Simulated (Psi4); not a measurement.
# CrCl2O2 (SMILES [O]=[Cr](=[O])([Cl])[Cl]) at B3LYP/def2-SVP

Aim: the vertical singlet–triplet gap of CrCl2O2 at B3LYP/def2-SVP, from 2 runs. 

The results are computed with Psi4 1.11.

2 further runs of the same task are left out: 2 that didn't finish.

## 1. Starting point

CrCl2O2: 5 atoms, total charge 0, spin state singlet. As SMILES, `[O]=[Cr](=[O])([Cl])[Cl]`. The shape is that of a PBE0-D4/def2-TZVP optimisation.

Bond lengths: O1–Cr2 1.536 Å, Cr2–O3 1.536 Å, Cr2–Cl4 2.104 Å, Cr2–Cl5 2.104 Å. Angles: O1–Cr2–O3 109.0°, O1–Cr2–Cl4 109.3°, O1–Cr2–Cl5 109.3°, O3–Cr2–Cl4 109.3°, O3–Cr2–Cl5 109.3°, Cl4–Cr2–Cl5 110.7°.

## 2. Energy and forces at B3LYP/def2-SVP

job.dat

```
memory 2200 MB

molecule {
  0 1
  O
  Cr 1 1.536163
  O 2 1.536175 1 108.96934
  Cl 2 2.104385 1 109.28103 3 119.35059
  Cl 2 2.104392 1 109.28086 3 -119.35028
  symmetry c1
}

set globals {
  basis def2-SVP
  puream true
  e_convergence 1e-09
  d_convergence 1e-08
  scf_type pk
  dft_radial_points 99
  dft_spherical_points 590
}

result, w = gradient("b3lyp", return_wfn=True)
oeprop(w, "QUADRUPOLE", "DIPOLE", "MULLIKEN_CHARGES", title="B3LYP")
```

The run is started by

```console
psi4 -n 1 job.dat job.out
```

job.out, cut to the lines that bear on the results:

```text
[...]
  Running in c1 symmetry.
[...]
  Nuclear repulsion =  491.551570682728482
[...]
  Multiplicity = 1
[...]
  Nalpha       = 37
  Nbeta        = 37
[...]
    Number of basis functions: 95
[...]
   @RKS iter   1: -2111.51783421168511    2.87428e+00   3.18864e-02 DIIS/ADIIS
[...]
   @RKS iter  19: -2114.89707089171543    5.91172e-12   1.78978e-09 DIIS
[...]
    Orbital Energies [Eh]
    ---------------------
    Doubly Occupied:
       1A   -215.993349     2A   -101.539071     3A   -101.539018
       4A    -24.978780     5A    -21.277904     6A    -21.276525
       7A    -21.276495     8A    -19.232437     9A    -19.232431
      10A     -9.494457    11A     -9.494424    12A     -7.260246
      13A     -7.260238    14A     -7.255706    15A     -7.255701
      16A     -7.254013    17A     -7.254001    18A     -3.080105
      19A     -2.036872    20A     -2.028027    21A     -2.015643
      22A     -0.975149    23A     -0.962936    24A     -0.844502
      25A     -0.838483    26A     -0.494721    27A     -0.488388
      28A     -0.469232    29A     -0.458994    30A     -0.449920
      31A     -0.420879    32A     -0.404273    33A     -0.383172
      34A     -0.380267    35A     -0.348603    36A     -0.345861
[...]
  @RKS Final Energy: -2114.89707089171543
   => Energetics <=
    Nuclear Repulsion Energy =            491.5515706827284816
    One-Electron Energy =               -3889.7501709336634121
    Two-Electron Energy =                1381.6918195096059208
    DFT Exchange-Correlation Energy =     -98.3902901503867326
    Empirical Dispersion Energy =           0.0000000000000000
    VV10 Nonlocal Energy =                  0.0000000000000000
    Total Energy =                      -2114.8970708917154298
[...]
  -Total Gradient:
     Atom            X                  Y                   Z
    ------   -----------------  -----------------  -----------------
       1       -0.000000135128     0.000146672391     0.004949179257
       2        0.000002150775     0.002604193555     0.001845091508
       3       -0.000000137485     0.004716044469    -0.001465613507
       4       -0.007432512115    -0.003713821317    -0.002650316686
       5        0.007430630385    -0.003712831465    -0.002649608474
[...]
 Multipole Moments:
 ------------------------------------------------------------------------------------
     Multipole            Electronic (a.u.)      Nuclear  (a.u.)        Total (a.u.)
 ------------------------------------------------------------------------------------
 L = 1.  Multiply by 2.5417464519 to convert [e a0] to [Debye]
 Dipole X            :          0.0000163           -0.0000044            0.0000118
 Dipole Y            :          0.4134426           -0.1732036            0.2402389
 Dipole Z            :          0.2950367           -0.1236034            0.1714333
 Magnitude           :                                                    0.2951341
 L = 2.  Multiply by 1.3450342976 to convert [e a0^2] to [Debye ang]
 Quadrupole XX       :       -400.6867632          363.9677319          -36.7190313
 Quadrupole XY       :          0.0000065            0.0000060            0.0000126
[...]
  Mulliken Charges: (a.u.)
   Center  Symbol    Alpha    Beta     Spin     Total
       1     O     4.13190  4.13190  0.00000 -0.26380
       2    CR    11.67998 11.67998  0.00000  0.64004
       3     O     4.13190  4.13190  0.00000 -0.26380
       4    CL     8.52811  8.52811  0.00000 -0.05622
       5    CL     8.52811  8.52811  0.00000 -0.05622
   Total alpha = 37.00000, Total beta = 37.00000, Total charge = -0.00000
    Psi4 run time: 0:00:25.74
```

It took 27 s on 1 thread of Intel Xeon Platinum 8259CL at 2.50GHz (Skylake/Cascade Lake), shared host; peak memory 0.93 GiB.

## 3. The triplet: a single-point energy at UB3LYP/def2-SVP

job.dat

```
memory 2200 mb

molecule system {
  0 3
  O      0.374570    -0.043450     1.565000
  Cr     0.078670    -0.072270     0.057880
  O      0.938460    -1.162700    -0.599050
  Cl    -1.956170    -0.516920    -0.242370
  Cl     0.564460     1.795340    -0.781470
  symmetry c1
  no_reorient
  no_com
}

set basis def2-SVP
set reference uks
set puream true
set e_convergence 1e-09
set d_convergence 1e-08
set scf_type pk
set dft_radial_points 99
set dft_spherical_points 590
set maxiter 100

e_tot, wfn = energy('b3lyp', return_wfn=True)
oeprop(wfn, 'WIBERG_LOWDIN_INDICES', 'LOWDIN_CHARGES', 'QUADRUPOLE', title='B3LYP')
```

The run is started by

```console
psi4 -i job.dat -o job.out -n 1
```

job.out, cut to the lines that bear on the results:

```text
[...]
  Running in c1 symmetry.
[...]
  Nuclear repulsion =  491.551494877861444
[...]
  Multiplicity = 3
[...]
  Nalpha       = 38
  Nbeta        = 36
[...]
    Number of basis functions: 95
[...]
   @UKS iter   1: -2110.84201369995344    3.55010e+00   3.39346e-02 DIIS/ADIIS
[...]
   @UKS iter  40: -2114.80961263250265    1.01409e-10   9.04998e-09 DIIS
[...]
   @S^2 Observed:                2.007015736E+00
[...]
  @UKS Final Energy: -2114.80961263250265
   => Energetics <=
    Nuclear Repulsion Energy =            491.5514948778614439
    One-Electron Energy =               -3891.0447435285232132
    Two-Electron Energy =                1383.1502249514571758
    DFT Exchange-Correlation Energy =     -98.4665889332981266
    Empirical Dispersion Energy =           0.0000000000000000
    VV10 Nonlocal Energy =                  0.0000000000000000
    Total Energy =                      -2114.8096126325026489
[...]
 Multipole Moments:
 ------------------------------------------------------------------------------------
     Multipole            Electronic (a.u.)      Nuclear  (a.u.)        Total (a.u.)
 ------------------------------------------------------------------------------------
 L = 1.  Multiply by 2.5417464519 to convert [e a0] to [Debye]
 Dipole X            :         20.7438890          -21.2910718           -0.5471828
 Dipole Y            :        -19.0549776           19.5576449            0.5026674
 Dipole Z            :         15.2606493          -15.6631084           -0.4024591
 Magnitude           :                                                    0.8450189
 L = 2.  Multiply by 1.3450342976 to convert [e a0^2] to [Debye ang]
 Quadrupole XX       :       -317.5140795          281.3473740          -36.1667055
 Quadrupole XY       :        -89.1080686           90.7837730            1.6757044
[...]
```

Run time: 53 s. Hardware: 1 thread of Intel Xeon Platinum 8259CL at 2.50GHz (Skylake/Cascade Lake), shared host; peak memory 0.93 GiB.

## 4. Outcome

At B3LYP/def2-SVP:

| quantity | value |
| --- | --- |
| singlet: total energy | -2114.89707 Eh |
| singlet: dipole moment | 0.75 D |
| singlet: HOMO energy | -9.36 eV |
| singlet: LUMO energy | -5.23 eV |
| singlet: HOMO–LUMO gap | 4.13 eV |
| singlet: largest force on an atom | 0.448 eV/Å |
| triplet: total energy | -2114.80961 Eh |
| triplet: dipole moment | 2.15 D |
| triplet: HOMO energy (highest over α and β) | -7.21 eV |
| triplet: ⟨S²⟩ | 2.007 |
| vertical energy of the triplet above the singlet | 2.380 eV |

At this shape the triplet lies 2.38 eV (230 kJ/mol) above the singlet. The largest force (singlet) is 0.45 eV/Å: the shape isn't a stationary point for this species at this level. Mulliken charges (singlet) run from -0.26 on O1 to +0.64 on Cr2; they depend strongly on the basis.
